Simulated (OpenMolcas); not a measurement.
# C5H10O2 (isopropyl acetate): a chain of runs

We compute the energy (HF/ANO-RCC-MB), then the vertical excitations (CASSCF(10,10)/ANO-RCC-VDZ), then the excited states (CASPT2(10,10)/ANO-RCC-VDZ) of C5H10O2 (isopropyl acetate). 

The results are computed with OpenMolcas 26.06.

## 1. The structure to begin with

C5H10O2 has 17 atoms, charge 0, and is taken as a singlet. SMILES: `CC(=O)OC(C)C`. The shape is that of a GFN2-xTB optimisation. This is one conformer, not always the lowest.

Bond lengths: C1–C2 1.508 Å, C2–O3 1.203 Å, C2–O4 1.334 Å, O4–C5 1.438 Å, C5–C6 1.525 Å, C5–C7 1.522 Å, C1–H8 1.087 Å, C1–H9 1.085 Å, C1–H10 1.087 Å, C5–H11 1.098 Å, C6–H12 1.088 Å, C6–H13 1.087 Å, C6–H14 1.086 Å, C7–H15 1.087 Å, C7–H16 1.086 Å, C7–H17 1.087 Å. Some angles: C1–C2–O3 125.0°, C1–C2–O4 110.7°, O3–C2–O4 124.3°, C2–O4–C5 117.7°, O4–C5–C6 109.7°, O4–C5–C7 107.0°, C6–C5–C7 112.3°, C2–C1–H8 109.4°, C2–C1–H9 109.6°, C2–C1–H10 109.4°.

## 2. The energy at HF/ANO-RCC-MB (DKH2) (run 1)

Input file struct.xyz:

```xyz
17

C      2.260310     0.229540     1.609870
C      1.375610    -0.429280     0.581920
O      1.685730    -1.377260    -0.090400
O      0.190350     0.179520     0.521670
C     -0.774950    -0.325740    -0.416930
C     -0.514280     0.273260    -1.795060
C     -2.151320     0.039630     0.119270
H      1.778200     0.185760     2.583150
H      3.218700    -0.277840     1.645320
H      2.400690     1.275180     1.347610
H     -0.656000    -1.416130    -0.465500
H     -0.567820     1.358620    -1.745790
H      0.472970    -0.017630    -2.145280
H     -1.256580    -0.088490    -2.500660
H     -2.298610    -0.390590     1.106440
H     -2.919070    -0.338600    -0.549350
H     -2.243920     1.120060     0.193700
```

Input file step1.inp:

```
>>> EXPORT MOLCAS_PRINT=2
&GATEWAY
COORD
struct.xyz
BASIS
ANO-RCC-MB
GROUP
NoSym
&SEWARD
&SCF
PRORBITALS
1 1
```

Command:

```bash
$ export MOLCAS_MEM=1860
$ pymolcas step1.inp > step1.log
```

The program printed, cut to the lines that bear on the results:

```text
--- Start Module: gateway ---
[...]
--- Stop Module: gateway /rc=_RC_ALL_IS_WELL_ ---
--- Start Module: seward ---
[...]
      Basis functions           45
--- Stop Module: seward /rc=_RC_ALL_IS_WELL_ ---
[...]
--- Start Module: scf ---
[...]
       Convergence after  12 Iterations
[...]
::    Total SCF energy                               -344.6816975239
[...]
      Total spin, S                                     0.0000000000
[...]
      Total electronic charge=   56.000000
      Total            charge=   -0.000000
[...]
      Dipole Moment (debye):
      Origin of the operator (angstrom)=    0.2965   -0.1988    0.0740
                   X= -1.1371E+00               Y=  1.3012E+00               Z=  5.1364E-01           Total=  1.8028E+00
      Quadrupole Moment (debye*angstrom):
[...]
--- Stop Module: scf /rc=_RC_ALL_IS_WELL_ ---
[...]
```

Run time: 8.7 s. Hardware: 1 thread of Arm Neoverse V1, shared host; peak memory 0.41 GiB.

## 3. The vertical excitations at CASSCF(10,10)/ANO-RCC-VDZ (DKH2, RICD fitting, 3 states averaged) (run 2)

struct.xyz is that of step 2.

Input file step2.input:

```
&GATEWAY
Coord = struct.xyz
Basis = ANO-RCC-MB
Group = NoSym
&SEWARD
&RASSCF
FileOrb = $CurrDir/step1.ScfOrb
Spin = 1
Nactel = 10 0 0
Inactive = 23
Ras2 = 10
CIRoot = 3 3 1
OrbListing = Nothing
>>> COPY $Project.RunFile RUNFIL1
>>> COPY $Project.RasOrb INPORB
&GATEWAY
Coord = struct.xyz
Basis = ANO-RCC-VDZ
Group = NoSym
RICD
&SEWARD
>>> COPY $Project.RunFile RUNFIL2
&EXPBAS
&RASSCF
FileOrb = $Project.ExpOrb
Spin = 1
Nactel = 10 0 0
Inactive = 23
Ras2 = 10
CIRoot = 3 3 1
OrbListing = Nothing
OrbAppear = Compact
```

Command:

```bash
$ export MOLCAS_MEM=1860
$ pymolcas step2.input > step2.log
```

The program printed, cut to the lines that bear on the results:

```text
--- Start Module: gateway ---
[...]
      Basis functions           45
[...]
      Number of active orbitals                 10
[...]
      Spin quantum number                      0.0
[...]
      Active orbitals                           10
[...]
      Number of CSFs                         19404
[...]
      Number of root(s) required                 3
[...]
      Convergence after 92 iterations
[...]
      Natural orbitals and occupation numbers for root  1
      sym 1:   1.978304   1.929574   1.974163   1.986397   1.987364   0.081397   0.020344   0.017291   0.023075   0.002092
      Natural orbitals and occupation numbers for root  2
      sym 1:   1.983489   1.993019   1.974257   0.999826   1.995384   1.008377   0.008016   0.014085   0.022516   0.001031
      Natural orbitals and occupation numbers for root  3
      sym 1:   1.978248   1.950653   1.968675   1.899412   1.129586   0.918959   0.101275   0.019734   0.031237   0.002221
      ************************************************************************************************************************
      *                                                    Final results                                                     *
[...]
::    RASSCF root number  1 Total energy:   -344.79087489
::    RASSCF root number  2 Total energy:   -344.57540826
::    RASSCF root number  3 Total energy:   -344.45776438
[...]
      Basis functions           83
[...]
      Convergence after 25 iterations
[...]
      Natural orbitals and occupation numbers for root  1
      sym 1:   1.976603   1.944553   1.973405   1.979575   1.978371   0.063908   0.026901   0.020251   0.023652   0.012780
      Natural orbitals and occupation numbers for root  2
      sym 1:   1.981746   1.982871   1.973512   0.996721   1.996005   1.004685   0.004094   0.018318   0.026416   0.015632
      Natural orbitals and occupation numbers for root  3
      sym 1:   1.975692   1.959118   1.970307   1.945825   1.070587   0.959074   0.053421   0.024198   0.029237   0.012541
      ************************************************************************************************************************
      *                                                    Final results                                                     *
[...]
::    RASSCF root number  1 Total energy:   -345.14899840
::    RASSCF root number  2 Total energy:   -344.91593617
::    RASSCF root number  3 Total energy:   -344.80987528
[...]
```

Wall time 1.7 min (1 thread of Arm Neoverse V1, shared host); peak memory 0.41 GiB.

The roots found:

```
excited state  energy (eV)
            1        6.342
            2        9.228
```

## 4. The excited states at CASPT2(10,10)/ANO-RCC-VDZ (DKH2, RICD fitting, ipea shift 0.25 Eh, pt2 variant MS, 3 states averaged) (run 3)

struct.xyz is that of step 3.

Input file step3.inp:

```
* C5H10O2 CASPT2
&GATEWAY
Coord
struct.xyz
Basis
ANO-RCC-VDZ
Group
NoSym
RICD
&SEWARD
&RASSCF
FileOrb
$CurrDir/step2.RasOrb
Spin
1
Nactel
10 0 0
Inactive
23
Ras2
10
CIRoot
3 3 1
OrbListing
Nothing
OrbAppear
Compact
&CASPT2
Multistate
all
Imaginary
0.2
&RASSI
NrOfJobIphs
1 all
IphNames
JOBMIX
EJob
```

Command:

```bash
$ export MOLCAS_MEM=1860
$ pymolcas step3.inp > step3.log
```

The program printed:

```text
--- Start Module: gateway ---

                                              &GATEWAY

                       available to each process: 1.9 GB of memory, 1 thread

++    Symmetry information:
      ---------------------

                    Character Table for C1

                             E
                    a        1  x, y, xy, Rz, z, xz, Ry, yz, Rx, I
--

++    Basis set information:
      ----------------------

      Basis set label: C.ANO-RCC...3S2P.

      Electronic valence basis set:
      ------------------
      Associated Effective Charge   6.000000 au
      Associated Actual Charge      6.000000 au
      Nuclear Model: Point charge

      Shell  nPrim  nBasis  Cartesian Spherical Contaminant
         s      14       3        X
         p       9       2        X

      Basis set label: O.ANO-RCC...3S2P.

      Electronic valence basis set:
      ------------------
      Associated Effective Charge   8.000000 au
      Associated Actual Charge      8.000000 au
      Nuclear Model: Point charge

      Shell  nPrim  nBasis  Cartesian Spherical Contaminant
         s      14       3        X
         p       9       2        X

      Basis set label: C.ANO-RCC...3S2P.

      Electronic valence basis set:
      ------------------
      Associated Effective Charge   6.000000 au
      Associated Actual Charge      6.000000 au
      Nuclear Model: Point charge

      Shell  nPrim  nBasis  Cartesian Spherical Contaminant
         s      14       3        X
         p       9       2        X

      Basis set label: H.ANO-RCC...2S.

      Electronic valence basis set:
      ------------------
      Associated Effective Charge   1.000000 au
      Associated Actual Charge      1.000000 au
      Nuclear Model: Point charge

      Shell  nPrim  nBasis  Cartesian Spherical Contaminant
         s       8       2        X
--

++    Molecular structure info:
      -------------------------

                    ************************************************
                    **** Cartesian Coordinates / bohr, angstrom ****
                    ************************************************

     Center  Label                x              y              z                     x              y              z
        1      C1               4.271367       0.433768       3.042213              2.260310       0.229540       1.609870
        2      C2               2.599526      -0.811222       1.099669              1.375610      -0.429280       0.581920
        3      O3               3.185568      -2.602644      -0.170831              1.685730      -1.377260      -0.090400
[... 13 lines of this table left out ...]
       17      H17             -4.240394       2.116607       0.366040             -2.243920       1.120060       0.193700

                    *************************************************
                    **** InterNuclear Distances / bohr, angstrom ****
                    *************************************************

     Atom centers         bohr        angstrom
    9 H9        1 C1      2.050333        1.084990
   16 H16       7 C7      2.052377        1.086071
   14 H14       6 C6      2.052545        1.086160
[... 62 lines of this table left out ...]
   13 H13       2 C2      5.484060        2.902040
--

            Nuclear Potential Energy            322.08437634 au

--- Stop Module: gateway /rc=_RC_ALL_IS_WELL_ ---

--- Start Module: seward ---

                                              &SEWARD

                       available to each process: 1.9 GB of memory, 1 thread

               SEWARD will generate:
                  Multipole Moment integrals up to order  2
                  Kinetic Energy integrals
                  Nuclear Attraction integrals (point charge)
                  One-Electron Hamiltonian integrals
                  Velocity integrals
                  Relativistic Douglas-Kroll-Hess integrals:
                    - Parametrization         : EXP
                    - DKH order of Hamiltonian: 2
                    - DKH order of Properties : 0
                         - multipole moment operators
                         - electric potential operators
                         - contact operators
                  Orbital angular momentum around (  0.5603  -0.3756   0.1398 )
                  Velocity quadrupole around (  0.5603  -0.3756   0.1398 )
                  Atomic mean-field integrals
                  RI decomposed two-electron repulsion integrals stored Cholesky style
                   - acCD auxiliary basis
                   - CD Threshold:   1.00E-04

                   Integrals are discarded if absolute value <: 1.00E-14
                   Integral cutoff threshold is set to       <: 1.00E-16

            Nuclear Potential Energy            322.08437634 au

      Basis set specifications :
      Symmetry species         a
      Basis functions           83

--- Stop Module: seward /rc=_RC_ALL_IS_WELL_ ---
--- Module seward spent 1 second ---

--- Start Module: rasscf ---

                                              &RASSCF

                       available to each process: 1.9 GB of memory, 1 thread

      Header of the ONEINT file:
      --------------------------

      OrdInt status: non-squared

[... 10 lines left out ...]
      Nuclear repulsion energy =  322.08437634
[... 68 lines left out ...]
                                         RASSCF iterations: Energy and convergence statistics
[... 19 lines left out ...]
      Note: transformation to natural orbitals
[... 3 lines left out ...]
      energy=    -345.148999
[... 7 lines left out ...]
      printout of CI-coefficients larger than  0.05 for root  2
[... 1 line left out ...]
      conf/sym  1111111111     Coeff  Weight
[... 7 lines left out ...]
      energy=    -344.809874
[... 7 lines left out ...]
      Natural orbitals and occupation numbers for root  1
[... 5 lines left out ...]
      Natural orbitals and occupation numbers for root  3
[... 6 lines left out ...]
++    Final optimization conditions:
[... 13 lines left out ...]
      Final state energy(ies):
[... 3 lines left out ...]
::    RASSCF root number  2 Total energy:   -344.91593665
[... 1 line left out ...]
      Von Neumann Entropy (Root   1) =  0.53719
[... 90 lines left out ...]
      Von Neumann Entropy (Root   2) =  1.26440
[... 89 lines left out ...]
      Von Neumann Entropy (Root   3) =  1.44916
[... 91 lines left out ...]
      Natural orbitals for root   1 are written to the RASORB.1 file
[... 1 line left out ...]
      Natural orbitals for root   3 are written to the RASORB.3 file
[... 1 line left out ...]
      Spin density orbitals for root   2 are written to the SPDORB.2 file
[... 54 lines left out ...]
      Imaginary shift                            0.20
[... 45 lines left out ...]
  FINAL CASPT2 RESULT:
[... 5 lines left out ...]
      Total energy:            -345.6944362915
[... 24 lines left out ...]
 Compute H0 matrices for state    2
[... 29 lines left out ...]
      Reference energy:        -344.9159366537
[... 5 lines left out ...]
      Reference weight:           0.83017
[... 53 lines left out ...]
  FINAL CASPT2 RESULT:
[... 5 lines left out ...]
      Total energy:            -345.3869940706
[... 24 lines left out ...]
::    CASPT2 Root  1     Total energy:   -345.69443629
[... 1 line left out ...]
::    CASPT2 Root  3     Total energy:   -345.38699407
[... 17 lines left out ...]
::    MS-CASPT2 Root  2     Total energy:   -345.47361412
[... 21 lines left out ...]
        Conf  SGUGA info        Occupation     Coefficient         Weight
[... 25 lines left out ...]
        Conf  SGUGA info        Occupation     Coefficient         Weight
[... 6 lines left out ...]
--

--- Stop Module: caspt2 /rc=_RC_ALL_IS_WELL_ ---
--- Module caspt2 spent 46 seconds ---

--- Start Module: rassi ---

                                               &RASSI

                       available to each process: 1.9 GB of memory, 1 thread

      ********************************************************************************
      *                             General data section                             *
      ********************************************************************************

   Specific data for JOBIPH file JOBMIX
   -------------------------------------

   Header from SEWARD:

   CASSCF title (first line only):
       (No title given)

  STATE IRREP:                1
  SPIN MULTIPLICITY:          1
  ACTIVE ELECTRONS:          10
  MAX RAS1 HOLES:             0
  MAX RAS3 ELECTRONS:         0
  NR OF CONFIG:           19404
 ###############################################################################
 ###    WARNING: EJOB used when HEFF is available, possible                  ###
 ###    extra interaction between states is ignored!                         ###
 ###############################################################################

   The following data are common to all the states:
   ------------------------------------------------
   (note: frozen counts as inactive, deleted as secondary)

      Nr of irreps: 1

                 Total     No./Irrep
      Irrep                  1
                             a

      INACTIVE      23      23
      ACTIVE        10      10
      SECONDARY     50      50
      BASIS         83      83

      RAS1           0       0
      RAS2          10      10
      RAS3           0       0

        MATRIX ELEMENTS WILL BE COMPUTED FOR THE FOLLOWING ONE-ELECTRON OPERATORS, UNLESS ZERO BY SYMMETRY.
   (Herm=Hermitian, Anti=Antihermitian, Sing=Singlet operator, Trip=Triplet operator)
     MLTPL  0   1 (HERMSING)     MLTPL  1   1 (HERMSING)     MLTPL  1   2 (HERMSING)
     MLTPL  1   3 (HERMSING)     MLTPL  2   1 (HERMSING)     MLTPL  2   2 (HERMSING)
     MLTPL  2   3 (HERMSING)     MLTPL  2   4 (HERMSING)     MLTPL  2   5 (HERMSING)
     MLTPL  2   6 (HERMSING)     VELOCITY   1 (ANTISING)     VELOCITY   2 (ANTISING)
     VELOCITY   3 (ANTISING)     ANGMOM     1 (ANTISING)     ANGMOM     2 (ANTISING)
     ANGMOM     3 (ANTISING)     MLTPV  2   1 (ANTISING)     MLTPV  2   2 (ANTISING)
     MLTPV  2   3 (ANTISING)     MLTPV  2   4 (ANTISING)     MLTPV  2   5 (ANTISING)
     MLTPV  2   6 (ANTISING)

       EIGENSTATES OF A SPIN-FREE HAMILTONIAN WILL BE COMPUTED BASED ON:

  a Hamiltonian matrix assumed to be diagonal with energies read from the wavefunction file(s).

  Nr of states:                    3

   State:        1   2   3
  JobIph:        1   1   1
 Root nr:        1   2   3

  HAMILTONIAN MATRIX FOR THE ORIGINAL STATES:

  Diagonal, with energies
   -345.69529546   -345.47361412   -345.38613330

      OVERLAP MATRIX FOR THE ORIGINAL STATES:

  Diagonal, with elements
      1.00000000      1.00000000      1.00000000

::    RASSI State    1     Total energy:    -345.69529545955970
::    RASSI State    2     Total energy:    -345.47361412355474
::    RASSI State    3     Total energy:    -345.38613330157057

      ****************************************************************************************************
      *                                         Spin-free section                                        *
      *                 Note: index according to input order, order according to energy.                 *
      ****************************************************************************************************

  SPIN-FREE ENERGIES:
  (Shifted by EMIN (a.u.) =       -345.6952954596)

 SF State       Relative EMIN(au)   Rel lowest level(eV)    D:o, cm**(-1)

     1             0.0000000000        0.0000000000              0.0000
     2             0.2216813360        6.0322564576          48653.4295
     3             0.3091621580        8.4127308937          67853.2507

++ Dipole transition strengths (spin-free states):
   -----------------------------------------------
     for osc. strength at least  1.00000000E-05

      From   To        Osc. strength     Einstein coefficients Ax, Ay, Az (sec-1)    Total A (sec-1)
     -----------------------------------------------------------------------------------------------
         1    2       1.35928918E-03  5.59285926E+04  1.35899224E+06  7.31332606E+05  2.14625344E+06
         1    3       3.51038345E-01  5.66285567E+08  4.71160908E+08  4.06015328E+07  1.07804801E+09
         2    3       1.64093911E-04  5.91585976E+03  3.13964445E+04  3.03635033E+03  4.03486546E+04
     -----------------------------------------------------------------------------------------------
--

++ Velocity transition strengths (spin-free states):
   -------------------------------------------------
     for osc. strength at least  1.00000000E-05

      From   To        Osc. strength     Einstein coefficients Ax, Ay, Az (sec-1)    Total A (sec-1)
     -----------------------------------------------------------------------------------------------
         1    2       1.03364948E-04  3.36728113E+04  1.14175530E+05  1.53600312E+04  1.63208373E+05
         1    3       1.87922445E-01  2.88573672E+08  2.60618521E+08  2.79225874E+07  5.77114780E+08
         2    3       5.59526469E-05  7.33502621E+03  2.61766626E+03  3.80536850E+03  1.37580610E+04
     -----------------------------------------------------------------------------------------------
--

++ Length and velocity gauge comparison (spin-free states):
   --------------------------------------------------------

 --------------------------------------------------
 A comparison between the dipole oscillator strengths in
 length and velocity gauge will be performed

     All dipole oscillator differences above the tolerance of   1.00000000E-01  will be printed

 Due to basis set deficiency these oscillator may be problematic

 The tolerance is defined as ABS(1-O_l/O_v)
 O_l : dipole oscillator strength in length gauge
 O_p : dipole oscillator strength in velocity gauge
 --------------------------------------------------

  Problematic transitions have been found

      From   To       Difference (%) Osc. st. (len.) Osc. st. (vel.)
     ---------------------------------------------------------------
         1    2          1215.038807  1.35928918E-03  1.03364948E-04
         1    3            86.799584  3.51038345E-01  1.87922445E-01
         2    3           193.272829  1.64093911E-04  5.59526469E-05
     ---------------------------------------------------------------

 Number of problematic transitions =                     3

--

 Electric-dipole - electric-octupole not included
 Electric-dipole - magnetic-quadrupole not included

      ****************************************************************************************************
      *                                    Special properties section                                    *
      ****************************************************************************************************

--- Stop Module: rassi /rc=_RC_ALL_IS_WELL_ ---

.##################.
.# Happy landing! #.
.##################.

    Timing: Wall=57.14 User=54.84 System=2.27
```

Run time: 58 s. Hardware: 1 thread of Arm Neoverse V1, shared host; peak memory 0.083 GiB.

The roots found:

```
excited state  energy (eV)  strength
            1        6.032    0.0014
            2        8.413    0.3510
```

[end of part 1 of 2]
